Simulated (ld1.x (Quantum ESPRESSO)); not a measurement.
# An ultrasoft potential for ytterbium, from input to tests

Task: generate the file, and judge it by its errors in other configurations, its logarithmic derivatives, its ghosts and its cutoff.

The numbers are computed with ld1.x (Quantum ESPRESSO) 7.5 (PBE, scalar-relativistic, spin-unpolarised reference atom).

## (1) The atom and the settings

Typed settings, in words:

| Item | Value |
| --- | --- |
| element | ytterbium (Yb, Z = 70) |
| type | ultrasoft |
| frozen core | [Kr] 4d10 |
| valence charge | 24 |
| reference configuration | 4f13.5 5s2 5p6 5d0.5 6s2 6p0 |
| partial waves | 5s (bound): rcut 1.55, rcutus 1.85 bohr; 6s (bound): rcut 1.55, rcutus 1.85 bohr; 5p (bound): rcut 1.90, rcutus 2.20 bohr; 6p (bound, empty): rcut 1.90, rcutus 2.20 bohr; 5d (bound): rcut 2.95, rcutus 3.55 bohr; 5d channel at 0.85 Ry: rcut 2.95, rcutus 3.55 bohr; 4f (bound): rcut 0.95, rcutus 1.20 bohr; 4f channel at -0.1 Ry: rcut 0.95, rcutus 1.20 bohr |
| local potential | all-electron potential smoothed inside 1.30 bohr (lloc = -1) |
| core correction | Bessel-smoothed model core, default radius (core density twice the valence density) |
| augmentation charge | PSQ, inside the norm-conserving radii |

The nodes and maxima of the atom's own shells, from an earlier all-electron run, set the scale for the radii.

All-electron outer shells of the reference configuration (PBE, scalar-relativistic, ld1.x):

```
shell  level (eV)  outermost node (bohr)  outermost maximum (bohr)
   4p     -342.02                   0.26                      0.48
   4d     -181.61                   0.24                      0.49
   5s      -57.22                   0.58                      1.07
   5p      -29.32                   0.62                      1.22
   4f       -6.27                      –                      0.48
   6s       -4.31                   1.45                      3.20
   5d       -1.30                   0.70                      1.97
   6p       -1.27                   1.78                      4.49
```

## (2) The generation run

Contents of Yb.in:

```
 &input
   title='Yb', zed=70., rel=1, dft='PBE', iswitch=3,
   config='[Xe] 4f13.5 5d0.5 6s2 6p0',
   nld=4, rlderiv=3.85, eminld=-6.0, emaxld=5.0, deld=0.02
 /
 &inputp
   pseudotype=3, tm=.true., lloc=-1, rcloc=1.30,
   nlcc=.true., new_core_ps=.true.,
   which_augfun='PSQ', rmatch_augfun_nc=.true.,
   file_pseudopw='Yb.UPF', file_wfcaegen='ae.wfc', file_wfcncgen='nc.wfc', file_beta='beta', file_chi='chi', file_wfcusgen='us.wfc'
 /
8
5S  1  0   2.00   0.00  1.55  1.85  0.0
6S  2  0   2.00   0.00  1.55  1.85  0.0
5P  2  1   6.00   0.00  1.90  2.20  0.0
6P  3  1   0.00   0.00  1.90  2.20  0.0
5D  3  2   0.50   0.00  2.95  3.55  0.0
5D  3  2   0.00   0.85  2.95  3.55  0.0
4F  4  3  13.50   0.00  0.95  1.20  0.0
4F  4  3   0.00  -0.10  0.95  1.20  0.0
 &test
   configts(1)='4f13.5 5s2 5p6 5d0.5 6s2 6p0'
 /
```

Launch:

```bash
$ ld1.x < Yb.in > Yb.out
```

Output in Yb.out (without the banner and most projector matrices):

```text
     Program LD1 v.7.5
     --------------------------- All-electron run ----------------------------

     Yb
     scalar relativistic calculation

     atomic number is 70.00
     dft =PBE   lsd =0 sic =0 latt =0  beta=0.20 tr2=1.0E-14
     Exchange-correlation= PBE
                           (   1   4   3   4   0   0   0)
     mesh =1269 r(mesh) =  99.63413 a.u. xmin = -7.00 dx = 0.01250
     1 Ry =  13.60569312 eV, c = 137.03599908

     n l     nl                  e(Ry)          e(Ha)          e(eV)
     1 0     1S 1( 2.00)     -4501.7329     -2250.8664    -61249.1963
     2 0     2S 1( 2.00)      -762.9199      -381.4600    -10380.0545
     2 1     2P 1( 6.00)      -672.3511      -336.1755     -9147.8027
     3 0     3S 1( 2.00)      -172.1892       -86.0946     -2342.7529
     3 1     3P 1( 6.00)      -144.8931       -72.4465     -1971.3710
     4 0     4S 1( 2.00)       -34.0996       -17.0498      -463.9488
     4 1     4P 1( 6.00)       -25.1382       -12.5691      -342.0220
     3 2     3D 1(10.00)      -111.6844       -55.8422     -1519.5430
     5 0     5S 1( 2.00)        -4.2053        -2.1027       -57.2163
     5 1     5P 1( 6.00)        -2.1549        -1.0775       -29.3196
     4 2     4D 1(10.00)       -13.3483        -6.6742      -181.6133
     4 3     4F 1(13.50)        -0.4611        -0.2305        -6.2730
     5 2     5D 1( 0.50)        -0.0954        -0.0477        -1.2984
     6 0     6S 1( 2.00)        -0.3171        -0.1586        -4.3145
     6 1     6P 1( 0.00)        -0.0933        -0.0466        -1.2692

     final scf error:  8.4E-15 reached in  42 iterations

     Etot =  -28119.482685 Ry,  -14059.741342 Ha, -382585.052185 eV

     Ekin =   30648.295149 Ry,   15324.147575 Ha,  416991.298546 eV
     Encl =  -69207.532944 Ry,  -34603.766472 Ha, -941616.455039 eV
     Eh   =   11024.929483 Ry,    5512.464742 Ha,  150001.807248 eV
     Exc  =    -585.174373 Ry,    -292.587186 Ha,   -7961.702941 eV

     normalization and overlap integrals

     s(1S/1S) =  1.000000  <r> =   0.0197  <r2> =    0.0005  r(max) =   0.0123
     s(2S/2S) =  1.000000  <r> =   0.0833  <r2> =    0.0082  r(max) =   0.0708
     s(2P/2P) =  1.000000  <r> =   0.0741  <r2> =    0.0067  r(max) =   0.0572
     s(3S/3S) =  1.000000  <r> =   0.2167  <r2> =    0.0537  r(max) =   0.1997
     s(3P/3P) =  1.000000  <r> =   0.2162  <r2> =    0.0542  r(max) =   0.1972
     s(4S/4S) =  1.000000  <r> =   0.4877  <r2> =    0.2686  r(max) =   0.4557
     s(4P/4P) =  1.000000  <r> =   0.5180  <r2> =    0.3053  r(max) =   0.4790
     s(3D/3D) =  1.000000  <r> =   0.1961  <r2> =    0.0451  r(max) =   0.1595
     s(5S/5S) =  1.000000  <r> =   1.2003  <r2> =    1.6240  r(max) =   1.0661
     s(5P/5P) =  1.000000  <r> =   1.4331  <r2> =    2.3447  r(max) =   1.2232
     s(4D/4D) =  1.000000  <r> =   0.5594  <r2> =    0.3633  r(max) =   0.4912
     s(4F/4F) =  1.000000  <r> =   0.7630  <r2> =    0.7939  r(max) =   0.4790
     s(5D/5D) =  1.000000  <r> =   3.2601  <r2> =   13.8976  r(max) =   1.9670
     s(6S/6S) =  1.000000  <r> =   3.7926  <r2> =   16.4322  r(max) =   3.2027
     s(6P/6P) =  1.000000  <r> =   5.6095  <r2> =   36.6381  r(max) =   4.4884

     ------------------------ End of All-electron run ------------------------

     --------------------- Generating US pseudopotential ---------------------

      Generating local potential from pseudized AE potential:
      Matching radius rcloc =   1.3000

      Local pseudo, rcloc= 1.286 Estimated cut-off energy=    15.08 Ry

      Computing core charge for nlcc:

       r > 0.61 : true rho core
      Core charge pseudized with two Bessel functions
      Integrated core pseudo-charge :  26.62
      Wfc-us  5S rcutus= 1.871  Estimated cut-off energy=    15.59 Ry
      Wfc-us  6S rcutus= 1.871  Estimated cut-off energy=    31.11 Ry
      Wfc-us  5P rcutus= 2.174  Estimated cut-off energy=    17.88 Ry
      Wfc-us  6P rcutus= 2.174  Estimated cut-off energy=    32.54 Ry
      Wfc-us  5D rcutus= 3.584  Estimated cut-off energy=     8.90 Ry
      Wfc-us  5D rcutus= 3.584  Estimated cut-off energy=    16.90 Ry
      Wfc-us  4F rcutus= 1.193  Estimated cut-off energy=   111.73 Ry
      Wfc-us  4F rcutus= 1.193  Estimated cut-off energy=   116.29 Ry

      Problem with multipole  5  2:  6  2 l3=  4     -0.0000125
      Problem with multipole  6  2:  6  2 l3=  4      0.0000155

     Q pseudized with Bessel functions
     Expected ecutrho=     630.3585 due to l1=  3   l2=  3

     ------------------- End of pseudopotential generation -------------------

     [... the all-electron block is printed once more ...]


     Computing logarithmic derivative in   3.83924
     Computing logarithmic derivative in   3.83924
     Computing the partial wave expansion
     R is outside the sphere for l=    0 j= 0.00
     R is outside the sphere for l=    0 j= 0.00
     R is outside the sphere for l=    1 j= 0.00
     R is outside the sphere for l=    1 j= 0.00
     R is outside the sphere for l=    2 j= 0.00
     R is outside the sphere for l=    2 j= 0.00
     R is outside the sphere for l=    3 j= 0.00
     R is outside the sphere for l=    3 j= 0.00

     ---------------------- Testing the pseudopotential ----------------------

     Yb
     scalar relativistic calculation

     atomic number is 70.00   valence charge is 24.00
     dft =PBE   lsd =0 sic =0 latt =0  beta=0.20 tr2=1.0E-14
     mesh =1269 r(mesh) =  99.63413 xmin = -7.00 dx = 0.01250

     n l     nl             e AE (Ry)        e PS (Ry)    De AE-PS (Ry)
     4 3     4F   1(13.50)       -0.46106       -0.46100       -0.00006
     1 0     5S   1( 2.00)       -4.20532       -4.20527       -0.00005
     2 1     5P   1( 6.00)       -2.15495       -2.15490       -0.00005
     3 2     5D   1( 0.50)       -0.09543       -0.09541       -0.00002
     2 0     6S   1( 2.00)       -0.31711       -0.31710       -0.00001
     3 1     6P   1( 0.00)       -0.09328       -0.09328       -0.00000

     eps = 5.9E-15  iter =  8

     Etot =  -28119.482685 Ry,  -14059.741342 Ha, -382585.052185 eV
     Etotps =  -608.677474 Ry,    -304.338737 Ha,   -8281.478922 eV

     Ekin =     127.708648 Ry,      63.854324 Ha,    1737.564680 eV
     Encl =   -1196.901540 Ry,    -598.450770 Ha,  -16284.675056 eV
     Ehrt =     474.412793 Ry,     237.206397 Ha,    6454.714880 eV
     Ecxc =    -181.310839 Ry,     -90.655419 Ha,   -2466.859635 eV
     (Ecc =    -113.077803 Ry,     -56.538901 Ha,   -1538.501881 eV)
     Epseu=     167.413464 Ry,      83.706732 Ha,    2277.776210 eV

     ---------------------- End of pseudopotential test ----------------------
```

Wall time 2.8 s (1 thread of Neoverse-V1, shared host). (Generation and the later configuration tests together.)

All-electron and pseudo partial waves u(r) = r·R(r), from the program's wave files:

```
r (bohr)    6p AE    6p PS    6s AE    6s PS
   0.178  -0.0625  -0.0273  -0.1010  -0.2101
   0.355   0.0911  -0.0986   0.1500  -0.3761
   0.533   0.0534  -0.1888   0.0399  -0.4692
   0.710  -0.0663  -0.2656  -0.1632  -0.4784
   0.888  -0.1507  -0.3047  -0.2552  -0.4138
   1.065  -0.1792  -0.2956  -0.2334  -0.3001
   1.243  -0.1643  -0.2443  -0.1424  -0.1630
   1.420  -0.1223  -0.1681  -0.0225  -0.0254
   1.598  -0.0655  -0.0850   0.1021   0.1027
   1.775  -0.0033  -0.0083   0.2163   0.2164
   1.953   0.0597   0.0593   0.3150   0.3150
   2.130   0.1196   0.1196   0.3952   0.3952
   2.308   0.1754   0.1754   0.4585   0.4585
   2.485   0.2256   0.2256   0.5055   0.5055
   2.662   0.2705   0.2705   0.5388   0.5388
   2.840   0.3103   0.3103   0.5604   0.5604
   3.018   0.3447   0.3447   0.5722   0.5722
   3.195   0.3740   0.3740   0.5755   0.5755
   3.373   0.3985   0.3985   0.5719   0.5719
   3.550   0.4183   0.4183   0.5625   0.5625
   3.728   0.4339   0.4339   0.5484   0.5484
   3.905   0.4455   0.4455   0.5308   0.5308
   4.083   0.4534   0.4534   0.5102   0.5102
   4.260   0.4581   0.4581   0.4878   0.4878
   4.438   0.4598   0.4598   0.4638   0.4638
   4.615   0.4590   0.4590   0.4392   0.4392
```

## (3) Configuration tests

Contents of Yb.test.in:

```
 &input
   title='Yb', zed=70., rel=1, dft='PBE', iswitch=2,
   config='[Xe] 4f13.5 5d0.5 6s2 6p0'
 /
 &test
   file_pseudo='Yb.UPF', nconf=8,
   configts(1)='4f13.5 5s2 5p6 5d0.5 6s2 6p0',
   configts(2)='4f14 5s2 5p6 5d0 6s2 6p0',
   configts(3)='4f14 5s2 5p6 5d0 6s1 6p0',
   configts(4)='4f14 5s2 5p6 5d0 6s0 6p0',
   configts(5)='4f13 5s2 5p6 5d1 6s1 6p0',
   configts(6)='4f14 5s2 5p6 5d1 6s0 6p0',
   configts(7)='4f14 5s2 5p5 5d0 6s2 6p0',
   configts(8)='4f14 5s2 5p6 5d0.5 6s1.5 6p0'
 /
```

Launch:

```bash
$ ld1.x < Yb.test.in > Yb.test.out
```

Yb.test.out, the pseudopotential blocks:

```text
     ---------------------- Testing the pseudopotential ----------------------

     Yb
     scalar relativistic calculation

     atomic number is 70.00   valence charge is 24.00
     dft =PBE   lsd =0 sic =0 latt =0  beta=0.20 tr2=1.0E-14
     mesh =1269 r(mesh) =  99.63413 xmin = -7.00 dx = 0.01250

     n l     nl             e AE (Ry)        e PS (Ry)    De AE-PS (Ry)
     4 3     4F   1(13.50)       -0.46106       -0.46100       -0.00006
     1 0     5S   1( 2.00)       -4.20532       -4.20527       -0.00005
     2 1     5P   1( 6.00)       -2.15495       -2.15490       -0.00005
     3 2     5D   1( 0.50)       -0.09543       -0.09541       -0.00002
     2 0     6S   1( 2.00)       -0.31711       -0.31710       -0.00001
     3 1     6P   1( 0.00)       -0.09328       -0.09328       -0.00000

     eps = 5.9E-15  iter =  8

     Etot =  -28119.482685 Ry,  -14059.741342 Ha, -382585.052185 eV
     Etotps =  -608.677474 Ry,    -304.338737 Ha,   -8281.478922 eV

     Ekin =     127.708648 Ry,      63.854324 Ha,    1737.564680 eV
     Encl =   -1196.901540 Ry,    -598.450770 Ha,  -16284.675056 eV
     Ehrt =     474.412793 Ry,     237.206397 Ha,    6454.714880 eV
     Ecxc =    -181.310839 Ry,     -90.655419 Ha,   -2466.859635 eV
     (Ecc =    -113.077803 Ry,     -56.538901 Ha,   -1538.501881 eV)
     Epseu=     167.413464 Ry,      83.706732 Ha,    2277.776210 eV

     ---------------------- End of pseudopotential test ----------------------

     ---------------------- Testing the pseudopotential ----------------------

     Yb
     scalar relativistic calculation

     atomic number is 70.00   valence charge is 24.00
     dft =PBE   lsd =0 sic =0 latt =0  beta=0.20 tr2=1.0E-14
     mesh =1269 r(mesh) =  99.63413 xmin = -7.00 dx = 0.01250

     n l     nl             e AE (Ry)        e PS (Ry)    De AE-PS (Ry)
     4 3     4F   1(14.00)       -0.22136       -0.23730        0.01594  !
     1 0     5S   1( 2.00)       -4.03678       -4.03112       -0.00566  !
     2 1     5P   1( 6.00)       -2.01541       -2.00706       -0.00835  !
     3 2     5D   1( 0.00)       -0.04894       -0.03720       -0.01173  !
     2 0     6S   1( 2.00)       -0.28800       -0.28759       -0.00041
     3 1     6P   1( 0.00)       -0.08127       -0.08163        0.00036

     eps = 7.2E-15  iter = 26

     Etot =  -28119.618122 Ry,  -14059.809061 Ha, -382586.894904 eV
     Etotps =  -608.816746 Ry,    -304.408373 Ha,   -8283.373810 eV
     dEtot_ae =      -0.135437 Ry
     dEtot_ps =      -0.139272 Ry,   Delta E=       0.003834 Ry

     Ekin =     128.986878 Ry,      64.493439 Ha,    1754.955881 eV
     Encl =   -1202.870475 Ry,    -601.435237 Ha,  -16365.886547 eV
     Ehrt =     478.876876 Ry,     239.438438 Ha,    6515.451820 eV
     Ecxc =    -181.650505 Ry,     -90.825253 Ha,   -2471.481031 eV
     (Ecc =    -113.077803 Ry,     -56.538901 Ha,   -1538.501881 eV)
     Epseu=     167.840480 Ry,      83.920240 Ha,    2283.586066 eV

     ---------------------- End of pseudopotential test ----------------------

     ---------------------- Testing the pseudopotential ----------------------

     Yb
     scalar relativistic calculation

     atomic number is 70.00   valence charge is 24.00
     dft =PBE   lsd =0 sic =0 latt =0  beta=0.20 tr2=1.0E-14
     mesh =1269 r(mesh) =  99.63413 xmin = -7.00 dx = 0.01250

     n l     nl             e AE (Ry)        e PS (Ry)    De AE-PS (Ry)
     4 3     4F   1(14.00)       -0.71593       -0.73314        0.01721  !
     1 0     5S   1( 2.00)       -4.53711       -4.53153       -0.00558  !
     2 1     5P   1( 6.00)       -2.51482       -2.50606       -0.00876  !
     3 2     5D   1( 0.00)       -0.47471       -0.46785       -0.00685  !
     2 0     6S   1( 1.00)       -0.68165       -0.68094       -0.00071
     3 1     6P   1( 0.00)       -0.40642       -0.40703        0.00060

     eps = 4.3E-15  iter = 19

     Etot =  -28119.138079 Ry,  -14059.569039 Ha, -382580.363581 eV
     Etotps =  -608.337051 Ry,    -304.168525 Ha,   -8276.847226 eV
     dEtot_ae =       0.344606 Ry
     dEtot_ps =       0.340423 Ry,   Delta E=       0.004183 Ry

     Ekin =     128.604167 Ry,      64.302084 Ha,    1749.748836 eV
     Encl =   -1190.979243 Ry,    -595.489621 Ha,  -16204.098095 eV
     Ehrt =     467.261431 Ry,     233.630715 Ha,    6357.415632 eV
     Ecxc =    -181.359238 Ry,     -90.679619 Ha,   -2467.518133 eV
     (Ecc =    -113.077803 Ry,     -56.538901 Ha,   -1538.501881 eV)
     Epseu=     168.135832 Ry,      84.067916 Ha,    2287.604534 eV

     ---------------------- End of pseudopotential test ----------------------

     ---------------------- Testing the pseudopotential ----------------------

     Yb
     scalar relativistic calculation

     atomic number is 70.00   valence charge is 24.00
     dft =PBE   lsd =0 sic =0 latt =0  beta=0.20 tr2=1.0E-14
     mesh =1269 r(mesh) =  99.63413 xmin = -7.00 dx = 0.01250

     n l     nl             e AE (Ry)        e PS (Ry)    De AE-PS (Ry)
     4 3     4F   1(14.00)       -1.29606       -1.31482        0.01875  !
     1 0     5S   1( 2.00)       -5.12455       -5.11908       -0.00548  !
     2 1     5P   1( 6.00)       -3.09810       -3.08872       -0.00938  !
     3 2     5D   1( 0.00)       -0.98342       -0.97376       -0.00965  !
     2 0     6S   1( 0.00)       -1.12126       -1.12001       -0.00125
     3 1     6P   1( 0.00)       -0.76823       -0.76924        0.00101

     eps = 5.6E-15  iter = 19

     Etot =  -28118.238053 Ry,  -14059.119027 Ha, -382568.118113 eV
     Etotps =  -607.437452 Ry,    -303.718726 Ha,   -8264.607558 eV
     dEtot_ae =       1.244631 Ry
     dEtot_ps =       1.240022 Ry,   Delta E=       0.004609 Ry

     Ekin =     127.773863 Ry,      63.886932 Ha,    1738.451971 eV
     Encl =   -1177.014863 Ry,    -588.507431 Ha,  -16014.103027 eV
     Ehrt =     454.140129 Ry,     227.070064 Ha,    6178.891227 eV
     Ecxc =    -181.055334 Ry,     -90.527667 Ha,   -2463.383311 eV
     (Ecc =    -113.077803 Ry,     -56.538901 Ha,   -1538.501881 eV)
     Epseu=     168.718753 Ry,      84.359377 Ha,    2295.535581 eV

     ---------------------- End of pseudopotential test ----------------------
```

4 tests gave no usable energy difference (4f13 5s2 5p6 5d1 6s1 6p0; 4f14 5s2 5p6 5d1 6s0 6p0; 4f14 5s2 5p5 5d0 6s2 6p0; 4f14 5s2 5p6 5d0.5 6s1.5 6p0); the test run stopped with "negative rho".

Excitation and ionisation energies from 4f13.5 5s2 5p6 5d0.5 6s2 6p0, with the error of the potential.

```csv
valence configuration,charge,ΔE all-electron (eV),error AE − PS (meV)
4f14 5s2 5p6 5d0 6s2 6p0,0,-1.843,+52
4f14 5s2 5p6 5d0 6s1 6p0,+1,4.689,+57
4f14 5s2 5p6 5d0 6s0 6p0,+2,16.934,+63
```

## (4) Scattering by logarithmic derivatives

Taken from the files of the generation run. The phase is arctan(r·u′/u) with u = r·R, unwrapped, with energies in Ry. A pole is an energy at which the radial function vanishes at the test radius. The pseudo phase is shifted by a multiple of π to meet the all-electron one at the reference energy. Levels narrower than the energy grid can be missing from the poles. Where the grid stepped over a known ghost or core level, its pole and its step of π were put in at the level's energy. Left out: p, d, where the overlap operator is not positive , so their phases aren't trusted. The last column is the largest difference on the grid between −1 and +1 Ry.

| channel | radius (bohr) | reference (Ry) | poles AE | poles PS | window around the reference with phases within 0.05 rad (Ry) | largest difference near zero (rad) |
| --- | --- | --- | --- | --- | --- | --- |
| s | 3.84 | -0.32 | -4.21, 0.43, 4.37 | -4.21, -3.32, 0.43, 4.39 | above -3.3 | 0.000 |
| f | 3.84 | -0.46 | -0.45, 2.06 | -0.45, 2.06 | the whole range | 0.000 |

Phases (rad) along the scan:

```
E (Ry)    s AE    s PS    f AE    f PS
 -6.00   1.460   4.601   1.468   1.468
 -5.48   1.454   4.595   1.464   1.464
 -4.96   1.447   4.588   1.458   1.458
 -4.44   1.438   4.580   1.453   1.453
 -3.92  -1.712   1.430   1.446   1.446
 -3.40  -1.725   1.417   1.438   1.438
 -2.88  -1.741  -1.741   1.428   1.428
 -2.36  -1.765  -1.765   1.415   1.415
 -1.84  -1.802  -1.802   1.399   1.399
 -1.32  -1.875  -1.875   1.375   1.375
 -0.80  -2.098  -2.098   1.339   1.339
 -0.28  -3.925  -3.925  -1.851  -1.851
  0.24  -4.644  -4.644  -1.990  -1.990
  0.76  -4.796  -4.796  -2.594  -2.594
  1.28  -4.926  -4.926  -4.302  -4.302
  1.80  -5.248  -5.245  -4.639  -4.639
  2.32  -7.013  -7.001  -4.772  -4.773
  2.84  -7.617  -7.614  -4.921  -4.922
  3.36  -7.750  -7.748  -5.607  -5.620
  3.88  -7.814  -7.812  -7.517  -7.521
  4.40  -7.856  -7.854  -7.738  -7.739
  4.92  -7.894  -7.891  -7.816  -7.817
```

## (5) Cutoff and ghost test in a Bessel basis

A separate test, outside the generator: the pseudo-atom's Hamiltonian at the reference potential is diagonalised in spherical Bessel functions j_l(qr) that vanish at 20 bohr, with q² up to the cutoff.

No cutoffs are read. The overlap operator is not positive in p, d (lowest eigenvalue -5.119), so the test is not defined there. 

## (6) Results

| quantity | value |
| --- | --- |
| cutoffs | not determined |
| bound ghosts | s at -45.15 eV |
| largest test error (AE − PS) | +63 meV, for 4f14 5s2 5p6 5d0 6s0 6p0 (4 tests unsolved) |
| largest phase difference near zero energy, channels read | 0.000 rad |
| lowest eigenvalue of the overlap (Bessel basis) | -5.119 (d) |
| density cutoff estimated by the generator | 630 Ry |

In words: A bound ghost (s) makes it unfit for use: electrons can fall into a state that the atom doesn't have. The overlap operator is not positive definite in p, d, so a plane-wave run would break down once the basis is large enough. By total energies transferability is fair where solved: the largest error is 63 meV on 16.9 eV, for 4f14 5s2 5p6 5d0 6s0 6p0. The test run broke off, so later configurations gave nothing; the verdict rests on few tests. No cutoffs are read. Near zero energy the phases of the channels with partial waves that could be evaluated agree within 0.001 rad. The pseudo curves have a pole with no partner nearby in the atom's: s at -3.32 Ry.
